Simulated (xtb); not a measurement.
# GFN1-xTB run of AlNH2Cl2 (AlCl2(NH2))

Wanted: a structure relaxation of AlNH2Cl2 (AlCl2(NH2)). 

The results are computed with xtb 6.7.1.

6 further runs of the same task are left out: 1 for a known fault of the program, 1 that didn't finish, 4 set aside as unsound or not needed.

### 1 Starting point

AlNH2Cl2: 6 atoms, total charge 0, spin state singlet. As SMILES, `[NH2][Al]([Cl])[Cl]`. At this shape a bond of the SMILES string is far longer than usual. The run starts from this shape.

Bond lengths: Al1–Cl2 2.028 Å, Al1–Cl3 2.027 Å, Al1–N4 1.775 Å, N4–H5 1.010 Å. Angles: Cl2–Al1–Cl3 121.5°, Cl2–Al1–N4 119.1°, Cl3–Al1–N4 119.4°, Al1–N4–H5 125.8°. A long bond or contact: N4–H6 1.515 Å.

### 2 A structure relaxation at GFN1-xTB

Input file xcontrol:

```
$opt
   hessian=lindh
$end
```

Input file geo.gen:

```
6 C
 Al Cl N H
   1  1      0.16037500      1.10850200     -0.05785500
   2  2      2.16629500      1.09595200      0.23773500
   3  2     -0.85887500      2.83939200     -0.33222500
   4  3     -0.72004500     -0.43270800     -0.07424500
   5  4     -1.71507500     -0.54336800     -0.20639500
   6  4     -0.08730000     -1.79582000      0.11596000
```

Run with:

```bash
$ xtb --pop --gfn 1 -o loose --input xcontrol -- geo.gen > run.log
```

The program printed:

```text
* xtb version 6.7.1
[...]
          :  # basis functions                  38          :
[...]
          :  # electrons                        24          :
[...]
          :  Hamiltonian                  GFN1-xTB          :
[...]
          :  net charge                          0          :
          :  unpaired electrons                  0          :
[...]
   *** convergence criteria satisfied after 9 iterations ***
[...]
   *** GEOMETRY OPTIMIZATION CONVERGED AFTER 9 ITERATIONS ***
[...]
   *** convergence criteria satisfied after 3 iterations ***
[...]
         ::                     SUMMARY                     ::
         :::::::::::::::::::::::::::::::::::::::::::::::::::::
         :: total energy             -14.244014057497 Eh    ::
         :: gradient norm              0.001608232758 Eh/a0 ::
         :: HOMO-LUMO gap              4.175540866338 eV    ::
         ::.................................................::
         :: SCC energy               -14.312304818221 Eh    ::
         :: -> electrostatic           0.025018893796 Eh    ::
         :: repulsion energy           0.070370800061 Eh    ::
         :: dispersion energy         -0.002080039337 Eh    ::
         :: halogen bond corr.         0.000000000000 Eh    ::
         :: add. restraining           0.000000000000 Eh    ::
         :: total charge              -0.000000000000 e     ::
         :::::::::::::::::::::::::::::::::::::::::::::::::::::
[...]
        12        2.0000           -0.4137385             -11.2584 (HOMO)
        13                         -0.2602902              -7.0829 (LUMO)
[...]
     #   Z sym  total        # sym  WBO       # sym  WBO       # sym  WBO
 ---------------------------------------------------------------------------
     1  13 Al   3.798 --     2 Cl   1.275     3 Cl   1.275     4 N    1.171
     2  17 Cl   1.410 --     1 Al   1.275
     3  17 Cl   1.410 --     1 Al   1.275
     4   7 N    3.089 --     1 Al   1.171     5 H    0.896     6 H    0.896
     5   1 H    0.951 --     4 N    0.896
     6   1 H    0.951 --     4 N    0.896
 ---------------------------------------------------------------------------
[...]
          | TOTAL ENERGY              -14.244014057497 Eh   |
          | GRADIENT NORM               0.001608232758 Eh/α |
          | HOMO-LUMO GAP               4.175540866338 eV   |
           -------------------------------------------------
[...]
```

Standard error:

```text
normal termination of xtb
```

Run time: 0.054 s. Hardware: 1 thread of AMD EPYC 9R45 (Zen 5), shared host.

The path in brief:

```tsv
step	energy from the first frame kept (eV)
0	0.0000
1	-1.7668
2	4.5566
3	-2.0899
4	-2.1146
5	-2.1213
6	-2.1264
7	-2.1278
8	-2.1281
```

After the run. Bond lengths: Al1–Cl2 2.067 Å, Al1–Cl3 2.068 Å, Al1–N4 1.771 Å, N4–H5 1.007 Å, N4–H6 1.008 Å. Angles: Cl2–Al1–Cl3 119.4°, Cl2–Al1–N4 120.1°, Cl3–Al1–N4 120.5°, Al1–N4–H5 125.3°, Al1–N4–H6 124.7°, H5–N4–H6 109.9°.

### 3 Results

At GFN1-xTB:

| quantity | value |
| --- | --- |
| total energy at the end | -14.24401 Eh |
| dipole moment | 3.40 D |
| HOMO energy | -11.26 eV |
| LUMO energy | -7.08 eV |
| HOMO–LUMO gap | 4.18 eV |
| dispersion energy | -5.46 kJ/mol |

In words: At the final geometry: Bond lengths: Al1–Cl2 2.067 Å, Al1–Cl3 2.068 Å, Al1–N4 1.771 Å, N4–H5 1.007 Å, N4–H6 1.008 Å. Angles: Cl2–Al1–Cl3 119.4°, Cl2–Al1–N4 120.1°, Cl3–Al1–N4 120.5°, Al1–N4–H5 125.3°, Al1–N4–H6 124.7°, H5–N4–H6 109.9°. The optimisation took 9 steps and changed the energy by -2.128 eV. 
